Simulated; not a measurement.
# MnFePt2: from a guess to a relaxed structure, part 2 of 3

The task: take a trial cell of MnFePt2 to zero force and stress.

DFT PBE, scalar-relativistic, plane waves, PAW. The steps go on from the part before.

### 3 Coarse relaxation

Contents of input.yaml:

```yaml
crystal:
  lattice:
    - [-1.74161873, 2.56572207, 3.52583727]
    - [1.74161873, -2.56572207, 3.52583727]
    - [1.74161873, 2.56572207, -3.52583727]
  atoms:
    - { symbol: Mn, position: [0.5, 0.0, 0.5], spin: 4.0 }
    - { symbol: Fe, position: [0.0, 0.0, 0.0], spin: 4.0 }
    - { symbol: Pt, position: [0.62814268, 0.62814268, 0.0] }
    - { symbol: Pt, position: [0.37185732, 0.37185732, 0.0] }
basis:
  ecutwfc: 420
kpoints:
  mp_grid: { grid: [6, 6, 6] }
hamiltonian:
  xc: pbe
scf:
  occupations: { method: gaussian, width: 0.1 }
  lower_state_search: "off"
output:
  forces: true
  stress: true
  eigenvalues: true
  populations: true
magnetization:
  spin_polarized: true
relax:
  adjacent_minimum: "off"
  f_tol: 0.04
  max_steps: 70
  cell: { stress_tol: 0.4 }
```

Command:

```sh
$ dft run input.yaml --threads 4 --pin off --max-ram 8192MiB --backend cpu --events-out ev --progress --plain --runs-dir out
```

Standard output:

```text
Warning: RAYON_NUM_THREADS=4 ignored (pool sized by the plan → 4); use --threads N
Engine: dft, aarch64-unknown-linux-gnu
Pseudopotentials: kind: paw
Pseudopotential: Mn, paw, valence charge 15, recommended cutoff 420 eV (normal), Mn.paw
Pseudopotential: Fe, paw, valence charge 16, recommended cutoff 420 eV (normal), Fe.paw
Pseudopotential: Pt, paw, valence charge 18, recommended cutoff 420 eV (normal), Pt.paw
Functional definition: PBE
  parameter kappa = 0.804
  parameter beta = 0.06672455060314922
  exchange = pbe_x(kappa = kappa, mu = beta*pi^2/3)
  correlation = pbe_c(beta = beta)
Crystal: 4 atoms, lattice volume = 63.021 Å³
Basis set: ecut = 420 eV, 1247 PW (Γ), exchange–correlation on 64×64×64 points (8 copies of the dense FFT grid, shifted against one another)
Bands: 45, of which v1, the nominal top of the filled ones, is band 34 counted from 1 (33 counted from 0)
Symmetry: 8 space group operations
Space group: Immm (ITA 71), of the structure as read, at distance tolerance 4.0e-5 Å
Magnetic group: BNS 71.533 (UNI 631), of the structure as read, at distance tolerance 4.0e-5 Å
k-points: 46 of 216
Non-local potential: Mn, projectors of the file, l = 0: 3, l = 1: 2, l = 2: 3, l = 3: 1
Non-local potential: Fe, projectors of the file, l = 0: 3, l = 1: 2, l = 2: 3, l = 3: 1
Non-local potential: Pt, projectors of the file, l = 0: 3, l = 1: 2, l = 2: 2, l = 3: 1
PAW form: soft (Blöchl's): semilocal exchange-correlation on the pseudo side does not see the compensation charge
PAW one-centre angular grid: Mn, 590 points (default); XC on 64 Gauss nodes
PAW one-centre angular grid: Fe, 590 points (default); XC on 64 Gauss nodes
PAW one-centre angular grid: Pt, 590 points (default); XC on 64 Gauss nodes
Initial density: superposition of atomic densities (chi_scale 0.1, normalization cell, long waves kept (reshape's long-wave potential 0.00 eV rms))
Starting moments: Σ|m| = 8 μB on 2 of 4 sites
Initial wavefunctions: pseudopotential atomic-orbital guess
Functional: x = pbe(κ = 0.804, μ = 0.2195149727645171), c = pbe(β = 0.06672455060314922)
SCF iter   1: F=—  HF=-33412.976861 eV  |F-HF|=—  |Δ(HF+E_count)|=         —  Δρ=3.19e-1 (↑9.15e-2 ↓3.19e-1)  dr2=1.20e2  dr2_m=9.69e0  M=4.955 μB ∫|m|=5.113 μB  β_m=0.30  ethr=3.10e-3  ⟨swp⟩=5.9  Hψ=16229  notcnv=0  defer=6
preconditioner: auto → Kerker (q_TF=auto, 2.756 Å⁻¹)  [metal: Δε(μ)=0.004 eV  Ē_g=9.622 eV  σ=0.100 eV  W_gap=0.02  n_scr=16 (ndim 8)  ℏωp=27.7 eV  f_vac=0.000  D(μ)=4.49/eV (n_scr^D=46)]
spin=Collinear: Kerker preconditioning applied to the charge; magnetization (m = ρ↑ − ρ↓) channel mixes plain (no charge-response kernel on spin).
SCF iter   2: F=—  HF=-33405.228636 eV  |F-HF|=—  |Δ(HF+E_count)|=    7.75e0  Δρ=2.22e-1 (↑1.90e-1 ↓2.22e-1)  dr2=5.77e1  dr2_m=1.11e1  M=3.569 μB ∫|m|=3.879 μB  β_m=0.30  ethr=3.10e-3  ⟨swp⟩=4.0  Hψ=10044  notcnv=0  defer=327
SCF iter   3: F=—  HF=-33403.297380 eV  |F-HF|=—  |Δ(HF+E_count)|=    1.93e0  Δρ=1.04e-1 (↑8.40e-2 ↓1.04e-1)  dr2=1.88e1  dr2_m=2.04e0  M=6.535 μB ∫|m|=6.596 μB  β_m=0.30  ethr=3.10e-3  ⟨swp⟩=3.5  Hψ=8525  notcnv=0  defer=367
SCF iter   4: F=—  HF=-33402.248718 eV  |F-HF|=—  |Δ(HF+E_count)|=    1.05e0  Δρ=6.87e-2 (↑6.87e-2 ↓6.23e-2)  dr2=5.03e0  dr2_m=1.73e0  M=6.022 μB ∫|m|=6.150 μB  β_m=0.30  ethr=3.10e-3  ⟨swp⟩=2.3  Hψ=6161  notcnv=0  defer=342
SCF iter   5: F=—  HF=-33403.359226 eV  |F-HF|=—  |Δ(HF+E_count)|=    1.11e0  Δρ=2.43e-1 (↑8.29e-2 ↓2.43e-1)  dr2=4.56e1  dr2_m=1.01e1  M=3.663 μB ∫|m|=3.951 μB  β_m=0.30  ethr=3.10e-3  ⟨swp⟩=3.1  Hψ=8425  notcnv=0  defer=339
SCF iter   6: F=—  HF=-33401.939318 eV  |F-HF|=—  |Δ(HF+E_count)|=    1.42e0  Δρ=5.09e-2 (↑5.09e-2 ↓5.02e-2)  dr2=2.41e0  dr2_m=1.07e0  M=6.173 μB ∫|m|=6.326 μB  β_m=0.30  ethr=3.10e-3  ⟨swp⟩=2.8  Hψ=8172  notcnv=0  defer=361
SCF iter   7: F=—  HF=-33401.889089 eV  |F-HF|=—  |Δ(HF+E_count)|=   5.02e-2  Δρ=5.66e-2 (↑5.66e-2 ↓4.26e-2)  dr2=1.64e-1  dr2_m=1.40e0  M=5.849 μB ∫|m|=6.019 μB  β_m=0.30  ethr=3.10e-3  ⟨swp⟩=2.0  Hψ=5527  notcnv=0  defer=341
SCF iter   8: F=—  HF=-33402.047346 eV  |F-HF|=—  |Δ(HF+E_count)|=   1.58e-1  Δρ=4.52e-2 (↑4.00e-2 ↓4.52e-2)  dr2=4.12e-2  dr2_m=1.04e0  M=5.601 μB ∫|m|=5.776 μB  β_m=0.30  ethr=2.44e-4  ⟨swp⟩=2.0  Hψ=6241  notcnv=0  defer=341
Mixer restart at iter 8: flushing history
spin-set hold released at iteration 8 (the charge has settled, or the pull on large starting moments outlasts its swing): the magnetisation degrees of freedom join the quasi-Newton model from the next iteration; the mixer history was flushed
SCF iter   9: F=—  HF=-33402.172693 eV  |F-HF|=—  |Δ(HF+E_count)|=   1.25e-1  Δρ=3.73e-2 (↑3.50e-2 ↓3.73e-2)  dr2=6.73e-2  dr2_m=7.43e-1  M=5.430 μB ∫|m|=5.602 μB  β_m=0.50  ethr=6.15e-5  ⟨swp⟩=2.0  Hψ=5253  notcnv=0  defer=341
SCF iter  10: F=—  HF=-33402.765423 eV  |F-HF|=—  |Δ(HF+E_count)|=   5.93e-1  Δρ=7.52e-2 (↑2.61e-2 ↓7.52e-2)  dr2=7.30e0  dr2_m=3.69e-1  M=5.265 μB ∫|m|=5.385 μB  β_m=0.21  ethr=6.15e-5  ⟨swp⟩=3.0  Hψ=8561  notcnv=0  defer=342  recentre
SCF iter  11: F=—  HF=-33402.360961 eV  |F-HF|=—  |Δ(HF+E_count)|=   4.04e-1  Δρ=2.15e-2 (↑2.03e-2 ↓2.15e-2)  dr2=1.31e-2  dr2_m=2.47e-1  M=5.041 μB ∫|m|=5.192 μB  β_m=0.70  ethr=6.15e-5  ⟨swp⟩=2.3  Hψ=8443  notcnv=0  defer=347
SCF iter  12: F=—  HF=-33402.550235 eV  |F-HF|=—  |Δ(HF+E_count)|=   1.89e-1  Δρ=3.01e-2 (↑3.86e-3 ↓3.01e-2)  dr2=7.94e-1  dr2_m=1.10e-1  M=4.322 μB ∫|m|=4.430 μB  β_m=0.39  ethr=1.95e-5  ⟨swp⟩=2.6  Hψ=7727  notcnv=0  defer=349  recentre
SCF iter  13: F=—  HF=-33402.511120 eV  |F-HF|=—  |Δ(HF+E_count)|=   3.91e-2  Δρ=9.58e-3 (↑9.58e-3 ↓9.15e-3)  dr2=1.55e-2  dr2_m=4.60e-2  M=4.263 μB ∫|m|=4.391 μB  β_m=0.63  ethr=1.95e-5  ⟨swp⟩=2.0  Hψ=8149  notcnv=0  defer=356
SCF iter  14: F=—  HF=-33402.518521 eV  |F-HF|=—  |Δ(HF+E_count)|=   7.40e-3  Δρ=1.25e-2 (↑1.25e-2 ↓4.22e-3)  dr2=9.57e-2  dr2_m=2.21e-2  M=3.687 μB ∫|m|=3.811 μB  β_m=0.78  ethr=1.95e-5  ⟨swp⟩=2.3  Hψ=7596  notcnv=0  defer=356
SCF iter  15: F=—  HF=-33402.530601 eV  |F-HF|=—  |Δ(HF+E_count)|=   1.21e-2  Δρ=8.51e-3 (↑4.54e-3 ↓8.51e-3)  dr2=7.69e-2  dr2_m=1.19e-2  M=3.845 μB ∫|m|=3.972 μB  β_m=0.89  ethr=1.95e-5  ⟨swp⟩=2.0  Hψ=7857  notcnv=0  defer=362
SCF iter  16: F=—  HF=-33402.530937 eV  |F-HF|=—  |Δ(HF+E_count)|=   3.36e-4  Δρ=3.72e-3 (↑1.38e-3 ↓3.72e-3)  dr2=6.59e-3  dr2_m=3.05e-3  M=3.877 μB ∫|m|=4.012 μB  β_m=0.90  ethr=1.95e-5  ⟨swp⟩=2.1  Hψ=6345  notcnv=0  defer=362
SCF iter  17: F=—  HF=-33402.531987 eV  |F-HF|=—  |Δ(HF+E_count)|=   1.05e-3  Δρ=1.03e-3 (↑8.15e-4 ↓1.03e-3)  dr2=1.17e-3  dr2_m=2.90e-4  M=3.771 μB ∫|m|=3.911 μB  β_m=0.95  ethr=9.84e-6  ⟨swp⟩=1.9  Hψ=5166  notcnv=0  defer=362
SCF iter  18: F=—  HF=-33402.532135 eV  |F-HF|=—  |Δ(HF+E_count)|=   1.48e-4  Δρ=3.44e-4 (↑2.39e-4 ↓3.44e-4)  dr2=9.19e-5  dr2_m=2.89e-5  M=3.781 μB ∫|m|=3.921 μB  β_m=0.97  ethr=1.74e-6  ⟨swp⟩=1.7  Hψ=4141  notcnv=0  defer=360
SCF iter  19: F=—  HF=-33402.532134 eV  |F-HF|=—  |Δ(HF+E_count)|=   6.45e-7  Δρ=5.12e-4 (↑1.83e-4 ↓5.12e-4)  dr2=3.27e-4  dr2_m=2.03e-5  M=3.776 μB ∫|m|=3.916 μB  β_m=0.97  ethr=1.37e-7  ⟨swp⟩=2.0  Hψ=6318  notcnv=0  defer=360
SCF iter  20: F=—  HF=-33402.532123 eV  |F-HF|=—  |Δ(HF+E_count)|=   1.17e-5  Δρ=7.45e-5 (↑5.71e-5 ↓7.45e-5)  dr2=7.88e-6  dr2_m=6.62e-7  M=3.771 μB ∫|m|=3.910 μB  β_m=0.96  ethr=1.37e-7  ⟨swp⟩=1.7  Hψ=4457  notcnv=0  defer=360
SCF iter  21: F=—  HF=-33402.532122 eV  |F-HF|=—  |Δ(HF+E_count)|=   2.46e-7  Δρ=3.26e-5 (↑1.22e-5 ↓3.26e-5)  dr2=1.23e-6  dr2_m=1.10e-7  M=3.772 μB ∫|m|=3.911 μB  β_m=0.91  ethr=1.18e-8  ⟨swp⟩=2.0  Hψ=4265  notcnv=0  defer=360
SCF iter  22: F=—  HF=-33402.532122 eV  |F-HF|=—  |Δ(HF+E_count)|=   1.62e-8  Δρ=1.43e-5 (↑5.73e-6 ↓1.43e-5)  dr2=2.69e-7  dr2_m=2.18e-8  M=3.772 μB ∫|m|=3.911 μB  β_m=0.96  ethr=1.83e-9  ⟨swp⟩=1.0  Hψ=3787  notcnv=0  defer=360
SCF iter  23: F=-33402.532122 eV  HF=-33402.532122 eV  |F-HF|=8.39e-8  |Δ(HF+E_count)|=   6.45e-9  Δρ=7.68e-6 (↑3.70e-6 ↓7.68e-6)  dr2=9.14e-8  dr2_m=3.01e-9  M=3.772 μB ∫|m|=3.911 μB  ethr=1.49e-10  ⟨swp⟩=9.4  Hψ=17540  notcnv=0
SCF 1 converged in 23 iterations: F = -33402.532122 eV  dr2 = 9.14e-8
relax step   1: F+E_penalty+E_count = -33402.53212235 eV  Δ(F+E_penalty+E_count) = +0.000e0 eV  max|allowed force component| = 6.039e1 eV/Å  Δτ_max = 0.0000 Å  P = +147.925 GPa  Ω = 63.021 Å³  (23 SCF iters, dr2 threshold 1.00e-7 eV, accepted)
[... from here on, the SCF cycles and remarks between the steps are left out ...]
relax step   2: F+E_penalty+E_count = -33417.51364736 eV  Δ(F+E_penalty+E_count) = -1.498e1 eV  max|allowed force component| = 1.458e1 eV/Å  Δτ_max = 0.1965 Å  P = +51.465 GPa  Ω = 65.526 Å³  energy of the carried Pulay correction = -2.001e-3 eV  (29 SCF iters, dr2 threshold 4.00e-7 eV, accepted)
relax step   3: F+E_penalty+E_count = -33420.51190057 eV  Δ(F+E_penalty+E_count) = -2.998e0 eV  max|allowed force component| = 8.331e0 eV/Å  Δτ_max = 0.0384 Å  P = +26.797 GPa  Ω = 67.757 Å³  energy of the carried Pulay correction = -3.719e-3 eV  (15 SCF iters, dr2 threshold 4.00e-7 eV, accepted)
relax step   4: F+E_penalty+E_count = -33422.24060059 eV  Δ(F+E_penalty+E_count) = -1.729e0 eV  max|allowed force component| = 3.642e0 eV/Å  Δτ_max = 0.0605 Å  P = +10.383 GPa  Ω = 68.387 Å³  energy of the carried Pulay correction = -4.194e-3 eV  (14 SCF iters, dr2 threshold 4.00e-7 eV, accepted)
relax step   5: F+E_penalty+E_count = -33422.83641030 eV  Δ(F+E_penalty+E_count) = -5.958e-1 eV  max|allowed force component| = 2.514e-1 eV/Å  Δτ_max = 0.1187 Å  P = -4.531 GPa  Ω = 71.726 Å³  energy of the carried Pulay correction = -6.636e-3 eV  (14 SCF iters, dr2 threshold 4.00e-7 eV, accepted)
relax step   6: F+E_penalty+E_count = -33422.93126421 eV  Δ(F+E_penalty+E_count) = -9.485e-2 eV  max|allowed force component| = 5.375e-2 eV/Å  Δτ_max = 0.0456 Å  P = -1.947 GPa  Ω = 69.483 Å³  energy of the carried Pulay correction = -5.009e-3 eV  (13 SCF iters, dr2 threshold 4.00e-7 eV, accepted)
relax step   7: F+E_penalty+E_count = -33423.01780691 eV  Δ(F+E_penalty+E_count) = -8.654e-2 eV  max|allowed force component| = 2.240e-1 eV/Å  Δτ_max = 0.0548 Å  P = +1.020 GPa  Ω = 67.090 Å³  energy of the carried Pulay correction = -3.212e-3 eV  (10 SCF iters, dr2 threshold 4.00e-7 eV, accepted)
relax step   8: F+E_penalty+E_count = -33423.09822185 eV  Δ(F+E_penalty+E_count) = -8.041e-2 eV  max|allowed force component| = 2.307e-2 eV/Å  Δτ_max = 0.0339 Å  P = +0.910 GPa  Ω = 66.213 Å³  energy of the carried Pulay correction = -2.536e-3 eV  (10 SCF iters, dr2 threshold 4.00e-7 eV, accepted)
relax step   9: F+E_penalty+E_count = -33423.17463519 eV  Δ(F+E_penalty+E_count) = -7.641e-2 eV  max|allowed force component| = 6.405e-4 eV/Å  Δτ_max = 0.0481 Å  P = +0.901 GPa  Ω = 64.789 Å³  energy of the carried Pulay correction = -1.421e-3 eV  (9 SCF iters, dr2 threshold 4.00e-7 eV, accepted)
relax step  10: F+E_penalty+E_count = -33423.24853754 eV  Δ(F+E_penalty+E_count) = -7.390e-2 eV  max|allowed force component| = 4.870e-2 eV/Å  Δτ_max = 0.0420 Å  P = -0.654 GPa  Ω = 64.019 Å³  energy of the carried Pulay correction = -8.070e-4 eV  (10 SCF iters, dr2 threshold 4.00e-7 eV, accepted)
relax step  11: F+E_penalty+E_count = -33423.34388969 eV  Δ(F+E_penalty+E_count) = -9.535e-2 eV  max|allowed force component| = 3.884e-1 eV/Å  Δτ_max = 0.0084 Å  P = +1.643 GPa  Ω = 62.157 Å³  energy of the carried Pulay correction = +7.087e-4 eV  (13 SCF iters, dr2 threshold 4.00e-7 eV, accepted)
relax step  12: F+E_penalty+E_count = -33423.54381626 eV  Δ(F+E_penalty+E_count) = -1.999e-1 eV  max|allowed force component| = 9.106e-2 eV/Å  Δτ_max = 0.0585 Å  P = -0.854 GPa  Ω = 61.191 Å³  energy of the carried Pulay correction = +1.513e-3 eV  (11 SCF iters, dr2 threshold 4.00e-7 eV, accepted)
relax step  13: F+E_penalty+E_count = -33423.57241613 eV  Δ(F+E_penalty+E_count) = -2.860e-2 eV  max|allowed force component| = 2.797e-1 eV/Å  Δτ_max = 0.0200 Å  P = +4.552 GPa  Ω = 58.971 Å³  energy of the carried Pulay correction = +3.410e-3 eV  (13 SCF iters, dr2 threshold 4.00e-7 eV, accepted)
relax step  14: F+E_penalty+E_count = -33423.56350093 eV  Δ(F+E_penalty+E_count) = +8.915e-3 eV  max|allowed force component| = 4.308e-1 eV/Å  Δτ_max = 0.0338 Å  P = -1.597 GPa  Ω = 61.636 Å³  energy of the carried Pulay correction = +1.141e-3 eV  (11 SCF iters, dr2 threshold 4.00e-7 eV, rejected (line search))
relax step  15: F+E_penalty+E_count = -33423.60106675 eV  Δ(F+E_penalty+E_count) = -2.865e-2 eV  max|allowed force component| = 1.063e-1 eV/Å  Δτ_max = 0.0055 Å  P = -1.082 GPa  Ω = 60.424 Å³  energy of the carried Pulay correction = +2.160e-3 eV  (15 SCF iters, accepted)
relax step  16: F+E_penalty+E_count = -33423.60712097 eV  Δ(F+E_penalty+E_count) = -6.054e-3 eV  max|allowed force component| = 1.020e-2 eV/Å  Δτ_max = 0.0030 Å  P = +0.004 GPa  Ω = 60.384 Å³  energy of the carried Pulay correction = +2.194e-3 eV  (8 SCF iters, dr2 threshold 4.00e-7 eV, accepted)
relax step  17: F+E_penalty+E_count = -33423.95048541 eV  Δ(F+E_penalty+E_count) = -3.434e-1 eV  max|allowed force component| = 6.783e-2 eV/Å  Δτ_max = 0.0000 Å  P = +6.725 GPa  Ω = 60.384 Å³  stress off target by 1.90e1 GPa  SCF on the basis re-selected at this cell (its energy is not comparable with the rows above)  (11 SCF iters)
relax step  18: F+E_penalty+E_count = -33424.09298677 eV  Δ(F+E_penalty+E_count) = -1.425e-1 eV  max|allowed force component| = 3.726e-2 eV/Å  Δτ_max = 0.0177 Å  P = +2.884 GPa  Ω = 61.288 Å³  energy of the carried Pulay correction = -5.126e-4 eV  (10 SCF iters, dr2 threshold 4.00e-7 eV, accepted)
relax step  19: F+E_penalty+E_count = -33424.14212057 eV  Δ(F+E_penalty+E_count) = -4.913e-2 eV  max|allowed force component| = 7.133e-2 eV/Å  Δτ_max = 0.0202 Å  P = +0.131 GPa  Ω = 62.389 Å³  energy of the carried Pulay correction = -1.113e-3 eV  (9 SCF iters, dr2 threshold 4.00e-7 eV, accepted)
relax step  20: F+E_penalty+E_count = -33424.14253655 eV  Δ(F+E_penalty+E_count) = -4.160e-4 eV  max|allowed force component| = 5.067e-2 eV/Å  Δτ_max = 0.0140 Å  P = -0.183 GPa  Ω = 62.530 Å³  energy of the carried Pulay correction = -1.190e-3 eV  (9 SCF iters, dr2 threshold 4.00e-7 eV, accepted)
relax step  21: F+E_penalty+E_count = -33424.14317555 eV  Δ(F+E_penalty+E_count) = -6.390e-4 eV  max|allowed force component| = 1.529e-3 eV/Å  Δτ_max = 0.0063 Å  P = +0.019 GPa  Ω = 62.434 Å³  energy of the carried Pulay correction = -1.139e-3 eV  (7 SCF iters, dr2 threshold 4.00e-7 eV, accepted)
relax step  22: F+E_penalty+E_count = -33424.14442275 eV  Δ(F+E_penalty+E_count) = -1.247e-3 eV  max|allowed force component| = 1.699e-3 eV/Å  Δτ_max = 0.0000 Å  P = +0.043 GPa  Ω = 62.434 Å³  stress off target by 7.62e-2 GPa  SCF on the basis re-selected at this cell (its energy is not comparable with the rows above)  (7 SCF iters)
basis re-selected at this cell: Δ(F+E_penalty+E_count) = -1.247e-3 eV, ΔP = +0.023 GPa vs the last step (what re-selecting the basis moved, of the pressure what is left beyond the Pulay correction that the steps carried, after the strain that the cell walked since its last selection, with what the two solves' SCF thresholds leave and, on support functions, any second-order correction that the steps lacked; it is no measure of the basis error at this ecutwfc). The dense FFT grid was sized anew with the basis: this SCF ran on 40×40×40 points, the steps before it on 36×36×36, so part of this shift can come from that change (see relax.cell in the input reference). This SCF's stress stands 7.62e-2 GPa from its target on what of the cell is left free (relax.cell.stress_tol is 4.00e-1 GPa) and its largest allowed force component is 1.70e-3 eV/Å (relax.f_tol is 4.00e-2 eV/Å): within both
SCF converged after 7 iterations
Magnetization: 6.6806 μB (36.8403 up, 30.1597 down)
Absolute magnetization: 6.7898 μB (∫|ρ↑−ρ↓|, with the PAW one-centre terms)
Spin contamination: 0.2044 ħ² per cell (⟨S²⟩ above its minimum at these occupations)
Per-site moments (μB) at R_I (Å): [(3.3095713312392125, 1.0025380372273476), (2.7281401248283244, 1.0025380372273476), (0.16131916480906694, 1.0240330187569644), (0.16131916480906738, 1.0240330187569644)]
Free energy (F): -33424.144423 eV
Harris-Foulkes:  -33424.144423 eV  (|F-HF|=2.42e-9)
Internal energy: -33424.122479 eV  (E = F + TS)
E sigma→0 (E₀):  -33424.133451 eV
Entropy (-TS):   -0.021944 eV (-5.486 meV/atom)
Fermi energy:    17.818412 eV
--- Per-component energies (eV) ---
  E_band       = -873.255561
  E_kinetic    = 1924.725902
  E_local      = -7658.864369  (includes V_loc(G=0)·N_el)
  E_nonlocal   = 871.710241
  E_hartree    = 3037.443604
  E_xc         = -751.624249
  E_vxc        = -898.162742  (∫ρ·V_xc dr)
  E_paw        = -21582.184690  (= ΣΔE_a)
  E_vpaw       = -1187.550617  (= ΣTr[D̂ρ^β])
  E_aug_tail   = 0.001307  (compensation charges beyond the density's cutoff)
  E_ewald      = -9265.330224
  E_smearing   = -0.021944  (= −TS)
  E_closure    = -0.000000  (closes the sum)
  Σ components = -33424.144423   (vs F -33424.144423, Δ=0.00e0)
--- Forces (eV/Å), atoms counted from 1 ---
  atom   1  Mn     0.00000000     0.00000000     0.00000000
  atom   2  Fe     0.00000000     0.00000000     0.00000000
  atom   3  Pt     0.00000000     0.00000000     0.00169900
  atom   4  Pt     0.00000000     0.00000000    -0.00169900
  max |Σ_I F_I| component: 0.00e0 eV/Å
--- Stress (GPa, compression-positive) ---
        0.017944       0.000000       0.000000
        0.000000       0.034529       0.000000
        0.000000       0.000000       0.076171
  P = ⅓ Tr σ = 0.0429 GPa (0.429 kbar)
--- Band table (eV; the first three rows and the last of 92) ---
  k-point 0 ↑: bands = ["-80.6874", "-80.6672", "-70.6779", "-62.8098", "-36.9737", "-36.6663", "-36.5491", "-35.0792", "-34.9023", "-34.8707", "-34.8069", "-34.7412", "-34.7315", "-31.6428", "-31.5324", "-31.4275", "8.9089", "11.5374", "11.8412", "12.7703", "13.6520", "13.8280", "14.2678", "14.4628", "14.7224", "14.7554", "15.0316", "15.2883", "15.6864", "15.7161", "15.8439", "15.9638", "16.1603", "17.0175", "17.0608", "17.1248", "17.8106", "17.9807", "20.1274", "20.7050", "21.7853", "22.3305", "22.3313", "32.7602", "33.0775"]
[... 3 lines left out ...]
--- Relaxed structure (20 steps of the walk, 19 accepted, 2 SCFs on fresh bases) ---
  F+E_penalty+E_count = -33424.14442275 eV   max|allowed force component| = 1.699e-3 eV/Å   (the final SCF, on the basis selected at the relaxed cell)
  cell:  # Å, volume = 62.4336 Å³
    - [-1.3519827059694849, 2.4303952417632666, 4.750185987575627]
    - [1.3519827059694849, -2.4303952417632666, 4.750185987575627]
    - [1.3519827059694849, 2.4303952417632666, -4.750185987575627]
  atoms:
    - { symbol: Mn, position: [0.5, 1.2300081818415885e-19, 0.5] }
    - { symbol: Fe, position: [1.2300081818415989e-19, 1.2300081818415984e-19, 4.084635993985986e-35] }
    - { symbol: Pt, position: [0.7386939906785968, 0.7386939906785968, -1.216279716196416e-34] }
    - { symbol: Pt, position: [0.2613060093214032, 0.2613060093214032, 3.9935251739921853e-35] }
--- Löwdin populations: 4 sites ---
  site symbol       q [e]    m [muB]
     0     Mn     14.6121     3.6012
     1     Fe     15.6760     2.7850
     2     Pt     18.0260     0.1711
     3     Pt     18.0260     0.1711
  spilling = 0.009850 (of n_electrons = 67.000000)
```

It took 1.9 min on 4 threads of Arm Neoverse V2, shared host; peak memory 0.59 GiB.

Relaxation path:

```
step  E - E(step 1) (eV/cell)  largest force component (eV/Å)  pressure (GPa)  volume (Å³)
   1                   0.0000                         60.3867          147.93        63.02
   2                 -14.9815                         14.5785           51.46        65.53
   3                 -17.9798                          8.3314           26.80        67.76
   4                 -19.7085                          3.6419           10.38        68.39
   5                 -20.3043                          0.2514           -4.53        71.73
   6                 -20.3991                          0.0538           -1.95        69.48
   7                 -20.4857                          0.2240            1.02        67.09
   8                 -20.5661                          0.0231            0.91        66.21
   9                 -20.6425                          0.0006            0.90        64.79
  10                 -20.7164                          0.0487           -0.65        64.02
  11                 -20.8118                          0.3884            1.64        62.16
  12                 -21.0117                          0.0911           -0.85        61.19
  13                 -21.0403                          0.2797            4.55        58.97
  14                 -21.0314                          0.4308           -1.60        61.64
  15                 -21.0689                          0.1063           -1.08        60.42
  16                 -21.0750                          0.0102            0.00        60.38
  17                 -21.4184                          0.0678            6.72        60.38
  18                 -21.5609                          0.0373            2.88        61.29
  19                 -21.6100                          0.0713            0.13        62.39
  20                 -21.6104                          0.0507           -0.18        62.53
  21                 -21.6111                          0.0015            0.02        62.43
  22                 -21.6123                          0.0017            0.04        62.43
```

Step 1 is the start. Steps 17, 22 each repeat the geometry before them on a plane-wave basis chosen anew, so the energy can jump there without any move. Step 14 was tried and not accepted.

Lengths and angles in the start's conventional setting:

|  | before | after | change |
| --- | --- | --- | --- |
| a (Å) | 3.483 | 2.704 | -22.4 % |
| b (Å) | 5.131 | 4.861 | -5.3 % |
| c (Å) | 7.052 | 9.500 | +34.7 % |
| volume (Å³/atom) | 15.76 | 15.61 | -0.9 % |
| shortest distance (Å) | 1.807 | 2.430 | +34.5 % |
| space group (0.01 Å) | Immm | Immm | same |

Forces and stress were held to the start's 8 operations: a distortion of lower symmetry was not tested.

Per atom:

```tsv
atom	moment in the atom's sphere (μB)	Löwdin electrons
Mn1	3.31	14.61
Fe2	2.73	15.68
Pt3	0.16	18.03
Pt4	0.16	18.03
```

The Löwdin counts miss 0.66 of the 67 electrons, which the atomic orbitals do not span, so they are no charges.

(Continued in part 3 of 3.)
